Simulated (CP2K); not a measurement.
**CH8FPSi2 (SMILES C[Si@@H](F)[P@H][SiH3]), step by step**

Aim: a structure relaxation (GFN0-xTB), then a geometry optimisation, then a band of images between two shapes (GFN0-xTB) of CH8FPSi2. 

The calculation is run with CP2K 2026.2.

2 further runs of the same task are left out: 2 set aside as unsound or not needed.

### 1 The structure to begin with

CH8FPSi2: 13 atoms, total charge 0, spin state singlet. SMILES: `C[Si@@H](F)[P@H][SiH3]`. Geometry: relaxed at GFN2-xTB. This is one conformer, not always the lowest. The run starts from this shape.

Bond lengths: C1–Si2 1.893 Å, Si2–F3 1.625 Å, Si2–P4 2.236 Å, P4–Si5 2.235 Å, C1–H6 1.086 Å, C1–H7 1.087 Å, C1–H8 1.085 Å, Si2–H9 1.458 Å, P4–H10 1.381 Å, Si5–H11 1.463 Å, Si5–H12 1.464 Å, Si5–H13 1.464 Å. Some angles: C1–Si2–F3 106.4°, C1–Si2–P4 111.4°, F3–Si2–P4 111.6°, Si2–P4–Si5 101.7°, C1–Si2–H9 114.6°, F3–Si2–H9 102.3°, P4–Si2–H9 110.2°, Si2–C1–H6 110.7°, Si2–C1–H7 111.4°, Si2–C1–H8 111.0°.

### 2 A structure relaxation at GFN0-xTB (run 1)

Contents of molecule.xyz:

```xyz
13

C      0.155100     1.460930     1.436620
Si    -1.129550     0.689570     0.280580
F     -1.000880     1.472490    -1.137060
P     -0.793470    -1.507510     0.040290
Si     1.103000    -1.548400    -1.141080
H     -0.025550     2.524600     1.556570
H      1.162720     1.336080     1.048370
H      0.119260     1.002510     2.419490
H     -2.515320     0.948110     0.654270
H     -1.633440    -1.621520    -1.049670
H      1.238710    -2.916810    -1.640760
H      1.136870    -0.609230    -2.263200
H      2.182550    -1.230810    -0.204420
```

Contents of molecule.inp:

```
&GLOBAL
 PROJECT molecule
 RUN_TYPE GEO_OPT
 PRINT_LEVEL LOW
&END GLOBAL

&FORCE_EVAL
 METHOD QUICKSTEP
 &DFT
  CHARGE 0
  MULTIPLICITY 1
  &QS
   METHOD XTB
   EPS_DEFAULT 1.0E-10
   &XTB
    GFN_TYPE 0
    CHECK_ATOMIC_CHARGES F
   &END XTB
  &END QS
  &POISSON
   PERIODIC NONE
   POISSON_SOLVER ANALYTIC
  &END POISSON
  &SCF
   SCF_GUESS ATOMIC
   EPS_SCF 1.0E-06
   MAX_SCF 150
   ADDED_MOS 8
   &DIAGONALIZATION
    ALGORITHM STANDARD
   &END DIAGONALIZATION
   &MIXING
    METHOD DIRECT_P_MIXING
    ALPHA 0.4
   &END MIXING
   &SMEAR ON
    METHOD FERMI_DIRAC
    ELECTRONIC_TEMPERATURE [K] 300
   &END SMEAR
  &END SCF
  &PRINT
   &MOMENTS
    PERIODIC F
    REFERENCE COM
    MAX_MOMENT 1
   &END MOMENTS
   &MULLIKEN OFF
   &END MULLIKEN
   &HIRSHFELD OFF
   &END HIRSHFELD
  &END PRINT
 &END DFT
 &SUBSYS
  &CELL
   ABC [angstrom] 14.7 15.4 14.7
   PERIODIC NONE
  &END CELL
  &TOPOLOGY
   COORD_FILE_NAME molecule.xyz
   COORD_FILE_FORMAT XYZ
   &CENTER_COORDINATES
   &END CENTER_COORDINATES
  &END TOPOLOGY
 &END SUBSYS
&END FORCE_EVAL

&MOTION
 &GEO_OPT
  OPTIMIZER BFGS
  MAX_ITER 100
  MAX_FORCE 4.5E-04
  RMS_FORCE 3.0E-04
 &END GEO_OPT
 &PRINT
  &TRAJECTORY
   &EACH
    GEO_OPT 1
   &END EACH
  &END TRAJECTORY
  &FORCES ON
   &EACH
    GEO_OPT 1
   &END EACH
  &END FORCES
  &RESTART OFF
  &END RESTART
  &RESTART_HISTORY OFF
  &END RESTART_HISTORY
 &END PRINT
&END MOTION
```

On the command line:

```bash
$ OMP_NUM_THREADS=1 cp2k.psmp -i molecule.inp -o molecule.out
```

Log:

```text
CP2K| version string:                                       CP2K version 2026.2
[...]
 GLOBAL| Method name                                                        CP2K
[...]
 GLOBAL| Run type                                                        GEO_OPT
[...]
                             - Atoms:                                         13
[...]
                             - Spherical basis functions:                     51
[...]
 Number of electrons:                                                         32
[...]
 ENERGY| Total FORCE_EVAL ( QS ) energy [hartree]            -16.541260660210050
[...]
 OPT| Step number                                                              0
[...]
 OPT| Total energy [hartree]                                      -16.5412606602
[...]
 OPT| Step number                                                             47
[...]
 OPT| Total energy [hartree]                                      -16.5433445723
[...]
 OPT| Step number                                                             48
[...]
 OPT| Total energy [hartree]                                      -16.5433447082
[...]
 ***                    GEOMETRY OPTIMIZATION COMPLETED                      ***
[...]
  Fermi energy:                                                -0.28295924517633
[...]
 TB_DIPOLE| Moment [Debye]         -0.31840885      -0.82257028       1.76689058
 TB_DIPOLE| Derivative [a.u.]       0.00000000       0.00000000       0.00000000
 ENERGY| Total FORCE_EVAL ( QS ) energy [hartree]            -16.543344708185600
[...]
```

Run time: 0.72 s. Hardware: 1 thread of Arm Neoverse V2, shared host.

Steps, from the record of the run:

| step | energy from the first frame kept (eV) | largest force (eV/Å) |
| --- | --- | --- |
| 1 | 0.0000 | 0.3095 |
| 3 | -0.0163 | 0.0768 |
| 5 | -0.0187 | 0.0450 |
| 7 | -0.0192 | 0.0311 |
| 9 | -0.0194 | 0.0100 |
| 11 | -0.0195 | 0.0151 |
| 13 | -0.0196 | 0.0153 |
| 15 | -0.0199 | 0.0266 |
| 17 | -0.0202 | 0.0326 |
| 19 | -0.0206 | 0.0193 |
| 21 | -0.0208 | 0.0185 |
| 23 | -0.0210 | 0.0175 |
| 25 | -0.0211 | 0.0182 |
| 27 | -0.0212 | 0.0082 |
| 29 | -0.0213 | 0.0103 |
| 31 | -0.0213 | 0.0056 |
| 33 | -0.0213 | 0.0091 |
| 35 | -0.0214 | 0.0064 |
| 37 | -0.0214 | 0.0065 |
| 39 | -0.0214 | 0.0129 |
| 41 | -0.0215 | 0.0079 |
| 43 | -0.0215 | 0.0073 |
| 45 | -0.0216 | 0.0036 |
| 47 | -0.0216 | 0.0029 |
| 49 | -0.0216 | 0.0028 |

After the run. Bond lengths: C1–Si2 1.865 Å, Si2–F3 1.641 Å, Si2–P4 2.214 Å, P4–Si5 2.206 Å, C1–H6 1.092 Å, C1–H7 1.092 Å, C1–H8 1.090 Å, Si2–H9 1.437 Å, P4–H10 1.399 Å, Si5–H11 1.461 Å, Si5–H12 1.460 Å, Si5–H13 1.459 Å. Some angles: C1–Si2–F3 105.0°, C1–Si2–P4 112.1°, F3–Si2–P4 114.7°, Si2–P4–Si5 101.3°, C1–Si2–H9 110.3°, F3–Si2–H9 103.8°, P4–Si2–H9 110.6°, Si2–C1–H6 110.4°, Si2–C1–H7 109.7°, Si2–C1–H8 111.0°.

### 3 A geometry optimisation at GFN0-xTB (run 2)

Contents of molecule.xyz:

```xyz
13

C     -1.015175     1.589978    -1.380123
Si    -1.129550     0.689570     0.280580
F     -2.608112     1.006656     0.874326
P     -0.793470    -1.507510     0.040290
Si     1.103000    -1.548400    -1.141080
H     -1.166525     2.656999    -1.249831
H     -1.766570     1.229950    -2.078270
H     -0.041500     1.443345    -1.836107
H     -0.256010     1.220840     1.320545
H     -1.633440    -1.621520    -1.049670
H      1.238710    -2.916810    -1.640760
H      1.136870    -0.609230    -2.263200
H      2.182550    -1.230810    -0.204420
```

Contents of molecule.inp:

```
&GLOBAL
  PROJECT_NAME molecule
  RUN_TYPE GEO_OPT
  PRINT_LEVEL LOW
&END GLOBAL

# ionic moves
&MOTION
  &GEO_OPT
    OPTIMIZER BFGS
    MAX_ITER 100
    MAX_FORCE 4.5E-04
    RMS_FORCE 3.0E-04
  &END GEO_OPT
  # extra output
  &PRINT
    &TRAJECTORY
      &EACH
        GEO_OPT 1
      &END EACH
    &END TRAJECTORY
    &FORCES ON
      &EACH
        GEO_OPT 1
      &END EACH
    &END FORCES
    &RESTART OFF
    &END RESTART
    &RESTART_HISTORY OFF
    &END RESTART_HISTORY
  &END PRINT
&END MOTION

&FORCE_EVAL
  METHOD QS
  &DFT
    # Quickstep
    &QS
      METHOD XTB
      EPS_DEFAULT 1.0E-10
      &XTB
        GFN_TYPE 0
        CHECK_ATOMIC_CHARGES F
      &END XTB
    &END QS
    # isolated system
    &POISSON
      PERIODIC NONE
      POISSON_SOLVER ANALYTIC
    &END POISSON
    # SCF settings
    &SCF
      SCF_GUESS ATOMIC
      EPS_SCF 1.0E-06
      MAX_SCF 150
      ADDED_MOS 8
      &DIAGONALIZATION
        ALGORITHM STANDARD
      &END DIAGONALIZATION
      &MIXING
        METHOD DIRECT_P_MIXING
        ALPHA 0.4
      &END MIXING
      &SMEAR ON
        METHOD FERMI_DIRAC
        ELECTRONIC_TEMPERATURE [K] 300
      &END SMEAR
    &END SCF
    # extra output
    &PRINT
      &MOMENTS
        PERIODIC F
        REFERENCE COM
        MAX_MOMENT 1
      &END MOMENTS
      &MULLIKEN OFF
      &END MULLIKEN
      &HIRSHFELD OFF
      &END HIRSHFELD
    &END PRINT
  &END DFT
  # atoms, cell and kinds
  &SUBSYS
    # vacuum box
    &CELL
      ABC 14.8 15.6 13.6
      PERIODIC NONE
    &END CELL
    &TOPOLOGY
      COORD_FILE_NAME molecule.xyz
      COORD_FILE_FORMAT XYZ
      &CENTER_COORDINATES
      &END CENTER_COORDINATES
    &END TOPOLOGY
  &END SUBSYS
&END FORCE_EVAL
```

On the command line:

```bash
$ OMP_NUM_THREADS=1 cp2k.psmp -i molecule.inp > molecule.out 2>&1
```

Log:

```text
CP2K| version string:                                       CP2K version 2026.2
[...]
 GLOBAL| Method name                                                        CP2K
[...]
 GLOBAL| Run type                                                        GEO_OPT
[...]
                             - Atoms:                                         13
[...]
                             - Spherical basis functions:                     51
[...]
 Number of electrons:                                                         32
[...]
 ENERGY| Total FORCE_EVAL ( QS ) energy [hartree]            -16.540372628168459
[...]
 OPT| Step number                                                              0
[...]
 OPT| Total energy [hartree]                                      -16.5403726282
[...]
 OPT| Step number                                                             60
[...]
 OPT| Total energy [hartree]                                      -16.5432446814
[...]
 OPT| Step number                                                             61
[...]
 OPT| Total energy [hartree]                                      -16.5432447321
[...]
 ***                    GEOMETRY OPTIMIZATION COMPLETED                      ***
[...]
  Fermi energy:                                                -0.28220672789070
[...]
 TB_DIPOLE| Moment [Debye]          1.06666027      -0.51650666      -0.34436383
 TB_DIPOLE| Derivative [a.u.]       0.00000000       0.00000000       0.00000000
 ENERGY| Total FORCE_EVAL ( QS ) energy [hartree]            -16.543244732130411
[...]
```

It took 0.87 s on 1 thread of Arm Neoverse V2, shared host.

Steps, from the record of the run:

```csv
step,energy from the first frame kept (eV),largest force (eV/Å)
1,0.0000,0.4057
4,-0.0230,0.0625
7,-0.0291,0.1074
10,-0.0334,0.0538
13,-0.0356,0.0421
16,-0.0367,0.0204
19,-0.0372,0.0166
22,-0.0377,0.0204
25,-0.0383,0.0115
28,-0.0384,0.0124
31,-0.0386,0.0111
34,-0.0388,0.0275
37,-0.0392,0.0372
40,-0.0394,0.0084
43,-0.0394,0.0107
46,-0.0396,0.0238
49,-0.0401,0.0380
52,-0.0405,0.0227
55,-0.0407,0.0154
58,-0.0407,0.0046
61,-0.0407,0.0020
62,-0.0407,0.0020
```

After the run. Bond lengths: C1–Si2 1.867 Å, Si2–F3 1.644 Å, Si2–P4 2.216 Å, P4–Si5 2.207 Å, C1–H6 1.092 Å, C1–H7 1.092 Å, C1–H8 1.090 Å, Si2–H9 1.436 Å, P4–H10 1.398 Å, Si5–H11 1.462 Å, Si5–H12 1.459 Å, Si5–H13 1.460 Å. Some angles: C1–Si2–F3 103.6°, C1–Si2–P4 116.7°, F3–Si2–P4 108.4°, Si2–P4–Si5 96.9°, C1–Si2–H9 109.9°, F3–Si2–H9 104.1°, P4–Si2–H9 113.1°, Si2–C1–H6 109.9°, Si2–C1–H7 109.8°, Si2–C1–H8 111.3°.

### 4 A band of images between two shapes at GFN0-xTB (band type D-NEB, end cart set, images 7, spring 0.02 Eh/bohr^2) (run 3)

Contents of start.xyz:

```xyz
13

C      7.559000     9.456774     8.781210
Si     6.338136     8.628743     7.639835
F      6.461302     9.445828     6.221987
P      6.691240     6.448274     7.485360
Si     8.531908     6.395361     6.271410
H      7.336724    10.521940     8.868462
H      8.569696     9.345685     8.383447
H      7.527697     9.010708     9.775746
H      4.993196     8.894162     8.072164
H      5.839255     6.253608     6.393089
H      8.575648     5.139864     5.526396
H      8.682138     7.472552     5.297224
H      9.706804     6.432583     7.135578
```

Contents of end.xyz:

```xyz
13

C      6.459460     9.687847     6.041733
Si     6.505176     8.608832     7.565086
F      5.095976     8.965691     8.332591
P      6.584540     6.419670     7.230735
Si     8.599072     6.363669     6.330041
H      6.259046    10.722942     6.324400
H      5.664124     9.350875     5.374347
H      7.405073     9.650024     5.500022
H      7.521673     9.077490     8.465046
H      5.921822     6.461352     5.999992
H      9.021534     4.977058     6.137729
H      8.684478     7.009394     5.024255
H      9.594737     6.994113     7.191339
```

Contents of qs.inp:

```
&FORCE_EVAL
  METHOD QS
  &DFT
    CHARGE 0
    MULTIPLICITY 1
    &QS
      METHOD XTB
      EPS_DEFAULT 1.0E-10
      &XTB
        GFN_TYPE 0
        CHECK_ATOMIC_CHARGES F
      &END
    &END
    &POISSON
      PERIODIC NONE
      POISSON_SOLVER ANALYTIC
    &END
    &SCF
      SCF_GUESS ATOMIC
      EPS_SCF 1.0E-06
      MAX_SCF 150
      ADDED_MOS 8
      &DIAGONALIZATION
        ALGORITHM STANDARD
      &END
      &MIXING
        METHOD DIRECT_P_MIXING
        ALPHA 0.4
      &END
      &SMEAR ON
        METHOD FERMI_DIRAC
        ELECTRONIC_TEMPERATURE [K] 300
      &END
    &END
    &PRINT
      &MULLIKEN OFF
      &END
      &HIRSHFELD OFF
      &END
    &END
  &END
  &SUBSYS
    # box in angstrom
    &CELL
      ABC [angstrom] 14.7 15.7 14.8
      PERIODIC NONE
    &END
    &TOPOLOGY
      COORD_FILE_NAME start.xyz
      COORD_FILE_FORMAT XYZ
    &END
  &END
&END

# ionic moves
&MOTION
  &BAND
    BAND_TYPE D-NEB
    NUMBER_OF_REPLICA 7
    K_SPRING 0.02
    ROTATE_FRAMES T
    ALIGN_FRAMES T
    &CONVERGENCE_CONTROL
      MAX_FORCE 0.001
      RMS_FORCE 0.0007
      MAX_DR 0.005
      RMS_DR 0.003
    &END
    &OPTIMIZE_BAND
      OPT_TYPE DIIS
      &DIIS
        MAX_STEPS 60
        N_DIIS 3
        NO_LS T
        STEPSIZE 1.0
        MAX_STEPSIZE 2.0
      &END
    &END
    &REPLICA
      COORD_FILE_NAME start.xyz
    &END
    &REPLICA
      COORD_FILE_NAME end.xyz
    &END
    &PROGRAM_RUN_INFO
      INITIAL_CONFIGURATION_INFO T
    &END
    &CONVERGENCE_INFO ON
    &END
  &END
  &PRINT
    &RESTART OFF
    &END
    &RESTART_HISTORY OFF
    &END
  &END
&END

&GLOBAL
  PROJECT_NAME qs
  RUN_TYPE BAND
  PRINT_LEVEL LOW
&END
```

On the command line:

```bash
$ OMP_NUM_THREADS=1 cp2k.psmp qs.inp > qs.out
```

Log:

```text
CP2K| version string:                                       CP2K version 2026.2
 CP2K| Input file name                                                    qs.inp

[... 229 lines left out ...]
 BAND TOTAL ENERGY [au]        =                             -115.74393679368232
[... 143 lines left out ...]
 BAND TOTAL ENERGY [au]        =                             -115.78996693490765
[... 143 lines left out ...]
 BAND TOTAL ENERGY [au]        =                             -115.79664142812648
[... 143 lines left out ...]
 BAND TOTAL ENERGY [au]        =                             -115.79744738061044
[... 143 lines left out ...]
 BAND TOTAL ENERGY [au]        =                             -115.79806273592398
[... 143 lines left out ...]
 BAND TOTAL ENERGY [au]        =                             -115.79824397153708
[... 143 lines left out ...]
 BAND TOTAL ENERGY [au]        =                             -115.79843322228707
[... 143 lines left out ...]
 BAND TOTAL ENERGY [au]        =                             -115.79865441534115
[... 8 lines left out ...]
 dump_neb_final: Band task not yet converged, writing XYZ trajectory anyway:
  qs-FINAL-1.xyz

 dump_neb_final: Done!

 MEMORY| Estimated peak process memory [MiB]                                 145

 -------------------------------------------------------------------------------
 -                                                                             -
 -                                T I M I N G                                  -
 -                                                                             -
 -------------------------------------------------------------------------------
 SUBROUTINE                       CALLS  ASD         SELF TIME        TOTAL TIME
                                MAXIMUM       AVERAGE  MAXIMUM  AVERAGE  MAXIMUM
 CP2K                                 1  1.0    0.002    0.002    4.264    4.264
 neb                                  1  2.0    4.231    4.231    4.253    4.253
 -------------------------------------------------------------------------------

 -------------------------------------------------------------------------------
```

Run time: 4.5 s. Hardware: 1 thread of Arm Neoverse V2, shared host.

The run stopped without converging.

### 5 Outcome

| quantity | value |
| --- | --- |
| run 1, GFN0-xTB: total energy at the end | -16.54334 Eh |
| run 1, GFN0-xTB: dipole moment (from atomic charges alone) | 1.97 D |
| run 1, GFN0-xTB: dispersion energy | -12.62 kJ/mol |
| run 2, GFN0-xTB: total energy at the end | -16.54324 Eh |
| run 2, GFN0-xTB: dipole moment (from atomic charges alone) | 1.23 D |
| run 2, GFN0-xTB: dispersion energy | -12.86 kJ/mol |
| run 3, GFN0-xTB | no result (not converged) |

**Reading.** The dipole (run 1, GFN0-xTB) comes from point charges on the atoms alone, without atomic dipoles, so it is partial. The optimisation (run 1, GFN0-xTB) took 48 steps and changed the energy by -0.057 eV. The dipole (run 2, GFN0-xTB) comes from point charges on the atoms alone, without atomic dipoles, so it is partial. The optimisation (run 2, GFN0-xTB) took 61 steps and changed the energy by -0.078 eV. 
